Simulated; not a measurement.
# YbNb2W3: what a guessed cell relaxes into

Aim: relax a trial structure of YbNb2W3 and see where it ends.

Program: an electronic-structure code. Level of theory: DFT PBE, scalar-relativistic, plane waves, PAW. These are calculated values, not measurements.

### 1 The system as given

The structure is hexagonal, space group P6/mmm (No. 191). Conventional cell: a = 5.879 Å, b = 5.879 Å, c = 3.706 Å, α = 90.00°, β = 90.00°, γ = 120.00°. Around Yb (site symmetry 6/mmm) lie 12 W at 3.47 Å and 2 Yb at 3.71 Å and 12 Nb at 3.87 Å. Nb (site symmetry -6m2) is surrounded by 3 W at 1.70 Å. Around W (site symmetry mmm) lie 2 Nb at 1.70 Å.

Coordinates:

```cif
data_structure
_symmetry_space_group_name_H-M 'P 1'
_symmetry_Int_Tables_number 1
_cell_length_a 5.8790
_cell_length_b 5.8790
_cell_length_c 3.7056
_cell_angle_alpha 90.000
_cell_angle_beta 90.000
_cell_angle_gamma 120.000
_cell_volume 110.92
loop_
_atom_site_label
_atom_site_type_symbol
_atom_site_fract_x
_atom_site_fract_y
_atom_site_fract_z
_atom_site_occupancy
Yb1 Yb 0.00000 0.00000 0.50000 1
Nb1 Nb 0.33333 0.66667 0.00000 1
Nb2 Nb 0.66667 0.33333 0.00000 1
W1 W 0.50000 0.00000 0.00000 1
W2 W 0.00000 0.50000 0.00000 1
W3 W 0.50000 0.50000 0.00000 1
```

The cell is invented: random cell by space group and Wyckoff sites (P6/mmm, No. 191). Lengths come from tabulated atomic sizes and are only a guess.

### 2 Probe: one point on a coarse mesh

Input file input.yaml:

```yaml
crystal:
  lattice:
    - [5.87901036, 0.0, 0.0]
    - [-2.93950518, 5.09137232, 0.0]
    - [0.0, 0.0, 3.7055752]
  atoms:
    - { symbol: Yb, position: [0.0, 0.0, 0.5] }
    - { symbol: Nb, position: [0.33333333, 0.66666667, 0.0] }
    - { symbol: Nb, position: [0.66666667, 0.33333333, 0.0] }
    - { symbol: W, position: [0.5, 0.0, 0.0] }
    - { symbol: W, position: [0.0, 0.5, 0.0] }
    - { symbol: W, position: [0.5, 0.5, 0.0] }
basis:
  ecutwfc: 420
kpoints:
  mp_grid: { grid: [3, 3, 6] }
hamiltonian:
  xc: pbe
scf:
  occupations: { method: gaussian, width: 0.1 }
  lower_state_search: "off"
output:
  forces: true
  stress: true
  eigenvalues: true
```

The run is started by

```console
> dft run input.yaml --threads 1 --pin off --max-ram 2560MiB --backend cpu --events-out ev --progress --plain --runs-dir out
```

Output, shortened:

```text
Warning: RAYON_NUM_THREADS=1 ignored (pool sized by the plan → 1); use --threads N
[...]
Pseudopotentials: kind: paw
Pseudopotential: Yb, paw, valence charge 24, recommended cutoff 420 eV (normal), Yb.paw
Pseudopotential: Nb, paw, valence charge 13, recommended cutoff 420 eV (normal), Nb.paw
Pseudopotential: W, paw, valence charge 14, recommended cutoff 420 eV (normal), W.paw
Functional definition: PBE
[...]
Crystal: 6 atoms, lattice volume = 110.916 Å³
Basis set: ecut = 420 eV, 2161 PW (Γ), exchange–correlation on 80×80×50 points (8 copies of the dense FFT grid, shifted against one another)
Bands: 56, of which v1, the nominal top of the filled ones, is band 46 counted from 1 (45 counted from 0)
Symmetry: 24 space group operations
Space group: P6/mmm (ITA 191), of the structure as read, at distance tolerance 4.8e-5 Å
k-points: 12 of 54
[...]
SCF iter   1: F=—  HF=-53981.511995 eV  |F-HF|=—  |Δ(HF+E_count)|=         —  Δρ=9.55e-2  dr2=2.25e1  ethr=1.77e-3  ⟨swp⟩=7.0  Hψ=3033  notcnv=0  defer=3
[...]
SCF iter  13: F=-53976.893449 eV  HF=-53976.893449 eV  |F-HF|=5.24e-10  |Δ(HF+E_count)|=   7.80e-9  Δρ=1.26e-6  dr2=1.59e-9  ethr=1.09e-10  ⟨swp⟩=14.3  Hψ=3795  notcnv=0
[...]
SCF converged after 13 iterations
Free energy (F): -53976.893449 eV
[...]
E sigma→0 (E₀):  -53976.872452 eV
Entropy (-TS):   -0.041994 eV (-6.999 meV/atom)
Fermi energy:    18.507371 eV
[...]
--- Forces (eV/Å), atoms counted from 1 ---
  atom   1  Yb     0.00000000    -0.00000000     0.00000000
  atom   2  Nb    -0.00000000    -0.00000000     0.00000000
  atom   3  Nb     0.00000000     0.00000000     0.00000000
  atom   4  W      0.00000000    -0.00000000     0.00000000
  atom   5  W      0.00000000     0.00000000     0.00000000
  atom   6  W      0.00000000     0.00000000     0.00000000
[...]
--- Stress (GPa, compression-positive) ---
      378.506120       0.000000       0.000000
        0.000000     378.506120       0.000000
        0.000000       0.000000      -9.055886
  P = ⅓ Tr σ = 249.3188 GPa (2493.188 kbar)
--- Band table (eV; the first three rows and the last of 12) ---
[...]
```

Run time: 3.8 s. Hardware: 1 thread of AMD EPYC 9R14 (Zen 4), shared host; peak memory 0.49 GiB.

Read-out: pressure 249.3 GPa, largest force 0.00 eV/Å, gap on this mesh none (metal). A cheap, loose relaxation comes first.

### 3 Rough relaxation on the coarse mesh

input.yaml, as its differences from that of step 2:

```diff
@@ -25 +25,6 @@
   eigenvalues: true
+relax:
+  adjacent_minimum: "off"
+  f_tol: 0.04
+  max_steps: 70
+  cell: { stress_tol: 0.4 }
```

The run is started by

```console
> dft run input.yaml --threads 1 --pin off --max-ram 2560MiB --backend cpu --events-out ev --progress --plain --runs-dir out
```

Output:

```text
Warning: RAYON_NUM_THREADS=1 ignored (pool sized by the plan → 1); use --threads N
Engine: dft, x86_64-unknown-linux-gnu
Pseudopotentials: kind: paw
Pseudopotential: Yb, paw, valence charge 24, recommended cutoff 420 eV (normal), Yb.paw
Pseudopotential: Nb, paw, valence charge 13, recommended cutoff 420 eV (normal), Nb.paw
Pseudopotential: W, paw, valence charge 14, recommended cutoff 420 eV (normal), W.paw
Functional definition: PBE
  parameter kappa = 0.804
  parameter beta = 0.06672455060314922
  exchange = pbe_x(kappa = kappa, mu = beta*pi^2/3)
  correlation = pbe_c(beta = beta)
Crystal: 6 atoms, lattice volume = 110.916 Å³
Basis set: ecut = 420 eV, 2161 PW (Γ), exchange–correlation on 80×80×50 points (8 copies of the dense FFT grid, shifted against one another)
Bands: 56, of which v1, the nominal top of the filled ones, is band 46 counted from 1 (45 counted from 0)
Symmetry: 24 space group operations
Space group: P6/mmm (ITA 191), of the structure as read, at distance tolerance 4.8e-5 Å
k-points: 12 of 54
Non-local potential: Yb, projectors of the file, l = 0: 3, l = 1: 2, l = 2: 2, l = 3: 3
Non-local potential: Nb, projectors of the file, l = 0: 3, l = 1: 2, l = 2: 2, l = 3: 1
Non-local potential: W, projectors of the file, l = 0: 3, l = 1: 2, l = 2: 2, l = 3: 1
PAW form: soft (Blöchl's): semilocal exchange-correlation on the pseudo side does not see the compensation charge
PAW one-centre angular grid: Yb, 590 points (default); XC on 64 Gauss nodes
PAW one-centre angular grid: Nb, 590 points (default); XC on 64 Gauss nodes
PAW one-centre angular grid: W, 590 points (default); XC on 64 Gauss nodes
Initial density: superposition of atomic densities (neutral atoms: chi_scale 0, normalization atom), corrected by the library's trained network
Initial wavefunctions: pseudopotential atomic-orbital guess
Functional: x = pbe(κ = 0.804, μ = 0.2195149727645171), c = pbe(β = 0.06672455060314922)
SCF iter   1: F=—  HF=-53981.511995 eV  |F-HF|=—  |Δ(HF+E_count)|=         —  Δρ=9.55e-2  dr2=2.25e1  ethr=1.77e-3  ⟨swp⟩=7.0  Hψ=3033  notcnv=0  defer=3
preconditioner: auto → Kerker (q_TF=auto, 2.645 Å⁻¹)  [metal: Δε(μ)=0.024 eV  Ē_g=9.668 eV  σ=0.100 eV  W_gap=0.13  n_scr=32 (ndim 8)  ℏωp=25.8 eV  f_vac=0.000  D(μ)=9.73/eV (n_scr^D=112)]
SCF iter   2: F=—  HF=-53978.435738 eV  |F-HF|=—  |Δ(HF+E_count)|=    3.08e0  Δρ=6.37e-2  dr2=6.21e0  ethr=1.77e-3  ⟨swp⟩=3.8  Hψ=1393  notcnv=0  defer=41
SCF iter   3: F=—  HF=-53977.111415 eV  |F-HF|=—  |Δ(HF+E_count)|=    1.32e0  Δρ=2.31e-2  dr2=1.44e0  ethr=1.77e-3  ⟨swp⟩=3.5  Hψ=1235  notcnv=0  defer=43
SCF iter   4: F=—  HF=-53976.928779 eV  |F-HF|=—  |Δ(HF+E_count)|=   1.83e-1  Δρ=3.11e-2  dr2=9.80e-1  ethr=1.56e-3  ⟨swp⟩=3.2  Hψ=1063  notcnv=0  defer=43
SCF iter   5: F=—  HF=-53976.917576 eV  |F-HF|=—  |Δ(HF+E_count)|=   1.12e-2  Δρ=1.84e-2  dr2=3.94e-1  ethr=1.07e-3  ⟨swp⟩=2.3  Hψ=1112  notcnv=0  defer=40
SCF iter   6: F=—  HF=-53976.902361 eV  |F-HF|=—  |Δ(HF+E_count)|=   1.52e-2  Δρ=1.27e-2  dr2=2.01e-1  ethr=4.28e-4  ⟨swp⟩=2.0  Hψ=1065  notcnv=0  defer=40
SCF iter   7: F=—  HF=-53976.897257 eV  |F-HF|=—  |Δ(HF+E_count)|=   5.10e-3  Δρ=7.63e-3  dr2=7.55e-2  ethr=2.18e-4  ⟨swp⟩=1.2  Hψ=634  notcnv=0  defer=40
SCF iter   8: F=—  HF=-53976.893391 eV  |F-HF|=—  |Δ(HF+E_count)|=   3.87e-3  Δρ=1.38e-3  dr2=2.62e-3  ethr=8.21e-5  ⟨swp⟩=1.4  Hψ=738  notcnv=0  defer=38
SCF iter   9: F=—  HF=-53976.893283 eV  |F-HF|=—  |Δ(HF+E_count)|=   1.08e-4  Δρ=3.88e-4  dr2=1.42e-4  ethr=2.85e-6  ⟨swp⟩=2.0  Hψ=926  notcnv=0  defer=38
SCF iter  10: F=—  HF=-53976.893286 eV  |F-HF|=—  |Δ(HF+E_count)|=   2.85e-6  Δρ=1.86e-4  dr2=3.80e-5  ethr=1.54e-7  ⟨swp⟩=2.0  Hψ=962  notcnv=0  defer=38
SCF iter  11: F=—  HF=-53976.893449 eV  |F-HF|=—  |Δ(HF+E_count)|=   1.63e-4  Δρ=3.85e-5  dr2=2.02e-6  ethr=4.13e-8  ⟨swp⟩=1.3  Hψ=663  notcnv=0  defer=38
SCF iter  12: F=—  HF=-53976.893449 eV  |F-HF|=—  |Δ(HF+E_count)|=   1.45e-7  Δρ=1.20e-5  dr2=1.67e-7  ethr=2.20e-9  ⟨swp⟩=2.0  Hψ=964  notcnv=0  defer=38
SCF iter  13: F=-53976.893449 eV  HF=-53976.893449 eV  |F-HF|=5.09e-10  |Δ(HF+E_count)|=   7.83e-9  Δρ=1.25e-6  dr2=1.57e-9  ethr=1.09e-10  ⟨swp⟩=14.5  Hψ=3800  notcnv=0
SCF 1 converged in 13 iterations: F = -53976.893449 eV  dr2 = 1.57e-9
relax step   1: F+E_penalty+E_count = -53976.89344879 eV  Δ(F+E_penalty+E_count) = +0.000e0 eV  max|allowed force component| = 4.626e-17 eV/Å  Δτ_max = 0.0000 Å  P = +249.319 GPa  Ω = 110.916 Å³  (13 SCF iters, dr2 threshold 1.00e-7 eV, accepted)
[... from here on, the SCF cycles and remarks between the steps are left out ...]
relax step   2: F+E_penalty+E_count = -53997.84080468 eV  Δ(F+E_penalty+E_count) = -2.095e1 eV  max|allowed force component| = 1.665e-16 eV/Å  Δτ_max = 0.0000 Å  P = +155.577 GPa  Ω = 121.834 Å³  energy of the carried Pulay correction = -1.030e-2 eV  (11 SCF iters, dr2 threshold 6.00e-7 eV, accepted)
relax step   3: F+E_penalty+E_count = -54011.76133074 eV  Δ(F+E_penalty+E_count) = -1.392e1 eV  max|allowed force component| = 1.449e-16 eV/Å  Δτ_max = 0.0000 Å  P = +96.412 GPa  Ω = 132.593 Å³  energy of the carried Pulay correction = -1.970e-2 eV  (10 SCF iters, dr2 threshold 6.00e-7 eV, accepted)
relax step   4: F+E_penalty+E_count = -54021.14395198 eV  Δ(F+E_penalty+E_count) = -9.383e0 eV  max|allowed force component| = 2.082e-17 eV/Å  Δτ_max = 0.0000 Å  P = +61.930 GPa  Ω = 142.956 Å³  energy of the carried Pulay correction = -2.816e-2 eV  (10 SCF iters, dr2 threshold 6.00e-7 eV, accepted)
relax step   5: F+E_penalty+E_count = -54027.73478239 eV  Δ(F+E_penalty+E_count) = -6.591e0 eV  max|allowed force component| = 1.110e-16 eV/Å  Δτ_max = 0.0000 Å  P = +37.725 GPa  Ω = 152.363 Å³  energy of the carried Pulay correction = -3.550e-2 eV  (10 SCF iters, dr2 threshold 6.00e-7 eV, accepted)
relax step   6: F+E_penalty+E_count = -54032.29007612 eV  Δ(F+E_penalty+E_count) = -4.555e0 eV  max|allowed force component| = 2.868e-16 eV/Å  Δτ_max = 0.0000 Å  P = +19.448 GPa  Ω = 159.076 Å³  energy of the carried Pulay correction = -4.089e-2 eV  (10 SCF iters, dr2 threshold 6.00e-7 eV, accepted)
relax step   7: F+E_penalty+E_count = -54034.95322081 eV  Δ(F+E_penalty+E_count) = -2.663e0 eV  max|allowed force component| = 1.018e-16 eV/Å  Δτ_max = 0.0000 Å  P = +9.106 GPa  Ω = 159.715 Å³  energy of the carried Pulay correction = -4.230e-2 eV  (9 SCF iters, dr2 threshold 6.00e-7 eV, accepted)
relax step   8: F+E_penalty+E_count = -54036.38203144 eV  Δ(F+E_penalty+E_count) = -1.429e0 eV  max|allowed force component| = 7.401e-17 eV/Å  Δτ_max = 0.0000 Å  P = +4.057 GPa  Ω = 156.534 Å³  energy of the carried Pulay correction = -4.109e-2 eV  (8 SCF iters, dr2 threshold 6.00e-7 eV, accepted)
relax step   9: F+E_penalty+E_count = -54037.17333201 eV  Δ(F+E_penalty+E_count) = -7.913e-1 eV  max|allowed force component| = 1.449e-16 eV/Å  Δτ_max = 0.0000 Å  P = +2.683 GPa  Ω = 151.226 Å³  energy of the carried Pulay correction = -3.829e-2 eV  (8 SCF iters, dr2 threshold 6.00e-7 eV, accepted)
relax step  10: F+E_penalty+E_count = -54037.27816255 eV  Δ(F+E_penalty+E_count) = -1.048e-1 eV  max|allowed force component| = 4.009e-17 eV/Å  Δτ_max = 0.0000 Å  P = +2.743 GPa  Ω = 146.110 Å³  energy of the carried Pulay correction = -3.551e-2 eV  (8 SCF iters, dr2 threshold 6.00e-7 eV, accepted)
relax step  11: F+E_penalty+E_count = -54037.32623296 eV  Δ(F+E_penalty+E_count) = -4.807e-2 eV  max|allowed force component| = 9.252e-17 eV/Å  Δτ_max = 0.0000 Å  P = -0.425 GPa  Ω = 149.572 Å³  energy of the carried Pulay correction = -3.779e-2 eV  (8 SCF iters, dr2 threshold 6.00e-7 eV, accepted)
relax step  12: F+E_penalty+E_count = -54037.32460943 eV  Δ(F+E_penalty+E_count) = +1.624e-3 eV  max|allowed force component| = 3.469e-17 eV/Å  Δτ_max = 0.0000 Å  P = -0.925 GPa  Ω = 151.763 Å³  energy of the carried Pulay correction = -3.904e-2 eV  (7 SCF iters, dr2 threshold 6.00e-7 eV, rejected (line search))
relax step  13: F+E_penalty+E_count = -54037.33672037 eV  Δ(F+E_penalty+E_count) = -1.049e-2 eV  max|allowed force component| = 6.476e-17 eV/Å  Δτ_max = 0.0000 Å  P = -0.099 GPa  Ω = 150.292 Å³  energy of the carried Pulay correction = -3.814e-2 eV  (9 SCF iters, accepted)
relax step  14: F+E_penalty+E_count = -54039.08414914 eV  Δ(F+E_penalty+E_count) = -1.747e0 eV  max|allowed force component| = 7.787e-17 eV/Å  Δτ_max = 0.0000 Å  P = +12.683 GPa  Ω = 150.292 Å³  stress off target by 1.89e1 GPa  SCF on the basis re-selected at this cell (its energy is not comparable with the rows above)  (10 SCF iters)
relax step  15: F+E_penalty+E_count = -54039.69380590 eV  Δ(F+E_penalty+E_count) = -6.097e-1 eV  max|allowed force component| = 6.399e-17 eV/Å  Δτ_max = 0.0000 Å  P = +10.240 GPa  Ω = 152.795 Å³  energy of the carried Pulay correction = -6.390e-4 eV  (8 SCF iters, dr2 threshold 6.00e-7 eV, accepted)
relax step  16: F+E_penalty+E_count = -54040.31406744 eV  Δ(F+E_penalty+E_count) = -6.203e-1 eV  max|allowed force component| = 1.349e-17 eV/Å  Δτ_max = 0.0000 Å  P = +6.794 GPa  Ω = 156.696 Å³  energy of the carried Pulay correction = -1.643e-3 eV  (8 SCF iters, dr2 threshold 6.00e-7 eV, accepted)
relax step  17: F+E_penalty+E_count = -54040.64309092 eV  Δ(F+E_penalty+E_count) = -3.290e-1 eV  max|allowed force component| = 1.388e-17 eV/Å  Δτ_max = 0.0000 Å  P = +1.411 GPa  Ω = 166.050 Å³  energy of the carried Pulay correction = -4.062e-3 eV  (9 SCF iters, dr2 threshold 6.00e-7 eV, accepted)
relax step  18: F+E_penalty+E_count = -54040.66547849 eV  Δ(F+E_penalty+E_count) = -2.239e-2 eV  max|allowed force component| = 1.850e-17 eV/Å  Δτ_max = 0.0000 Å  P = +0.429 GPa  Ω = 168.374 Å³  energy of the carried Pulay correction = -4.675e-3 eV  (8 SCF iters, dr2 threshold 6.00e-7 eV, accepted)
relax step  19: F+E_penalty+E_count = -54040.66566352 eV  Δ(F+E_penalty+E_count) = -1.850e-4 eV  max|allowed force component| = 2.005e-17 eV/Å  Δτ_max = 0.0000 Å  P = -0.267 GPa  Ω = 169.767 Å³  energy of the carried Pulay correction = -5.040e-3 eV  (7 SCF iters, dr2 threshold 5.68e-7 eV, accepted)
relax step  20: F+E_penalty+E_count = -54040.66658418 eV  Δ(F+E_penalty+E_count) = -9.207e-4 eV  max|allowed force component| = 3.893e-17 eV/Å  Δτ_max = 0.0000 Å  P = -0.000 GPa  Ω = 169.300 Å³  energy of the carried Pulay correction = -4.918e-3 eV  (6 SCF iters, dr2 threshold 6.00e-7 eV, accepted)
relax step  21: F+E_penalty+E_count = -54040.67197817 eV  Δ(F+E_penalty+E_count) = -5.394e-3 eV  max|allowed force component| = 4.240e-17 eV/Å  Δτ_max = 0.0000 Å  P = +0.011 GPa  Ω = 169.300 Å³  stress off target by 3.94e-2 GPa  SCF on the basis re-selected at this cell (its energy is not comparable with the rows above)  (7 SCF iters)
basis re-selected at this cell: Δ(F+E_penalty+E_count) = -5.394e-3 eV, ΔP = +0.011 GPa vs the last step (what re-selecting the basis moved, of the pressure what is left beyond the Pulay correction that the steps carried, after the strain that the cell walked since its last selection, with what the two solves' SCF thresholds leave and, on support functions, any second-order correction that the steps lacked; it is no measure of the basis error at this ecutwfc). The dense FFT grid was sized anew with the basis: this SCF ran on 60×60×18 points, the steps before it on 54×54×20, so part of this shift can come from that change (see relax.cell in the input reference). This SCF's stress stands 3.94e-2 GPa from its target on what of the cell is left free (relax.cell.stress_tol is 4.00e-1 GPa) and its largest allowed force component is 4.24e-17 eV/Å (relax.f_tol is 4.00e-2 eV/Å): within both
SCF converged after 7 iterations
Free energy (F): -54040.671978 eV
Harris-Foulkes:  -54040.671978 eV  (|F-HF|=1.50e-9)
Internal energy: -54040.613800 eV  (E = F + TS)
E sigma→0 (E₀):  -54040.642889 eV
Entropy (-TS):   -0.058178 eV (-9.696 meV/atom)
Fermi energy:    11.176621 eV
--- Per-component energies (eV) ---
  E_band       = -1002.609562
  E_kinetic    = 2490.805032
  E_local      = -13101.557959  (includes V_loc(G=0)·N_el)
  E_nonlocal   = 810.123420
  E_hartree    = 5304.641112
  E_xc         = -1304.743228
  E_vxc        = -1332.056948  (∫ρ·V_xc dr)
  E_paw        = -39193.017096  (= ΣΔE_a)
  E_vpaw       = -479.201305  (= ΣTr[D̂ρ^β])
  E_aug_tail   = -0.000160  (compensation charges beyond the density's cutoff)
  E_ewald      = -9046.864921
  E_smearing   = -0.058178  (= −TS)
  E_closure    = -0.000000  (closes the sum)
  Σ components = -54040.671978   (vs F -54040.671978, Δ=0.00e0)
--- Forces (eV/Å), atoms counted from 1 ---
  atom   1  Yb    -0.00000000    -0.00000000     0.00000000
  atom   2  Nb     0.00000000    -0.00000000     0.00000000
  atom   3  Nb     0.00000000     0.00000000    -0.00000000
  atom   4  W      0.00000000     0.00000000     0.00000000
  atom   5  W      0.00000000     0.00000000     0.00000000
  atom   6  W      0.00000000     0.00000000     0.00000000
  max |Σ_I F_I| component: 9.25e-18 eV/Å
--- Stress (GPa, compression-positive) ---
        0.035686       0.000000       0.000000
        0.000000       0.035686       0.000000
        0.000000       0.000000      -0.039405
  P = ⅓ Tr σ = 0.0107 GPa (0.107 kbar)
--- Band table (eV; the first three rows and the last of 12) ---
  k-point 0: bands = ["-62.4728", "-62.4723", "-62.4723", "-43.2764", "-43.2649", "-40.9926", "-26.9173", "-26.9173", "-26.8690", "-26.8690", "-26.8680", "-26.7757", "-26.0543", "-26.0524", "-26.0524", "-19.5103", "-19.5103", "-19.2801", "-19.2801", "-18.4511", "-18.4446", "-13.3206", "-13.3206", "-12.0571", "5.2892", "6.6993", "6.6993", "7.7922", "7.8341", "7.8341", "8.2965", "8.6222", "9.4260", "9.6144", "9.6144", "9.7753", "9.7753", "10.1061", "10.1061", "10.4596", "10.4635", "10.4920", "10.5571", "10.5571", "10.6598", "10.6964", "10.8688", "10.8688", "11.1297", "12.2866", "12.2866", "12.7325", "12.7325", "13.1724", "14.0921", "14.0921"]
[... 3 lines left out ...]
--- Relaxed structure (19 steps of the walk, 18 accepted, 2 SCFs on fresh bases) ---
  F+E_penalty+E_count = -54040.67197817 eV   max|allowed force component| = 4.240e-17 eV/Å   (the final SCF, on the basis selected at the relaxed cell)
  cell:  # Å, volume = 169.3001 Å³
    - [8.607410507570064, 2.513671551906457e-33, 0.0]
    - [-4.303705253785032, 7.454236160356784, 0.0]
    - [0.0, 0.0, 2.638648282081956]
  atoms:
    - { symbol: Yb, position: [1.0088899322093807e-33, -5.5767393292274376e-34, 0.5] }
    - { symbol: Nb, position: [0.33333333333333326, 0.6666666666666665, 0.0] }
    - { symbol: Nb, position: [0.6666666666666666, 0.33333333333333326, 0.0] }
    - { symbol: W, position: [0.5, 5.426185263077893e-35, 0.0] }
    - { symbol: W, position: [-2.7755575615628914e-17, 0.49999999999999994, 0.0] }
    - { symbol: W, position: [0.5, 0.49999999999999994, 0.0] }
```

Run time: 84 s. Hardware: 1 thread of AMD EPYC 9R14 (Zen 4), shared host; peak memory 0.56 GiB.

Step by step:

```csv
step,energy from step 1 (eV/cell),largest force component (eV/Å),pressure (GPa),volume (Å³)
1,0.0000,0.0000,249.32,110.92
2,-20.9474,0.0000,155.58,121.83
3,-34.8679,0.0000,96.41,132.59
4,-44.2505,0.0000,61.93,142.96
5,-50.8413,0.0000,37.72,152.36
6,-55.3966,0.0000,19.45,159.08
7,-58.0598,0.0000,9.11,159.72
8,-59.4886,0.0000,4.06,156.53
9,-60.2799,0.0000,2.68,151.23
10,-60.3847,0.0000,2.74,146.11
11,-60.4328,0.0000,-0.43,149.57
12,-60.4312,0.0000,-0.93,151.76
13,-60.4433,0.0000,-0.10,150.29
14,-62.1907,0.0000,12.68,150.29
15,-62.8004,0.0000,10.24,152.80
16,-63.4206,0.0000,6.79,156.70
17,-63.7496,0.0000,1.41,166.05
18,-63.7720,0.0000,0.43,168.37
19,-63.7722,0.0000,-0.27,169.77
20,-63.7731,0.0000,0.00,169.30
21,-63.7785,0.0000,0.01,169.30
```

Step 1 is the start. Steps 14, 21 each repeat the geometry before them on a plane-wave basis chosen anew, so the energy can jump there without any move. Step 12 was tried and not accepted.

|  | before | after | change |
| --- | --- | --- | --- |
| a (Å) | 5.879 | 8.607 | +46.4 % |
| b (Å) | 5.879 | 8.607 | +46.4 % |
| c (Å) | 3.706 | 2.639 | -28.8 % |
| volume (Å³/atom) | 18.49 | 28.22 | +52.6 % |
| shortest distance (Å) | 1.697 | 2.485 | +46.4 % |
| space group (0.01 Å) | P6/mmm | P6/mmm | same |

The run keeps the 24 symmetry operations of the start, so it could not have lowered the symmetry.

(Part 1 of 2 ends here.)
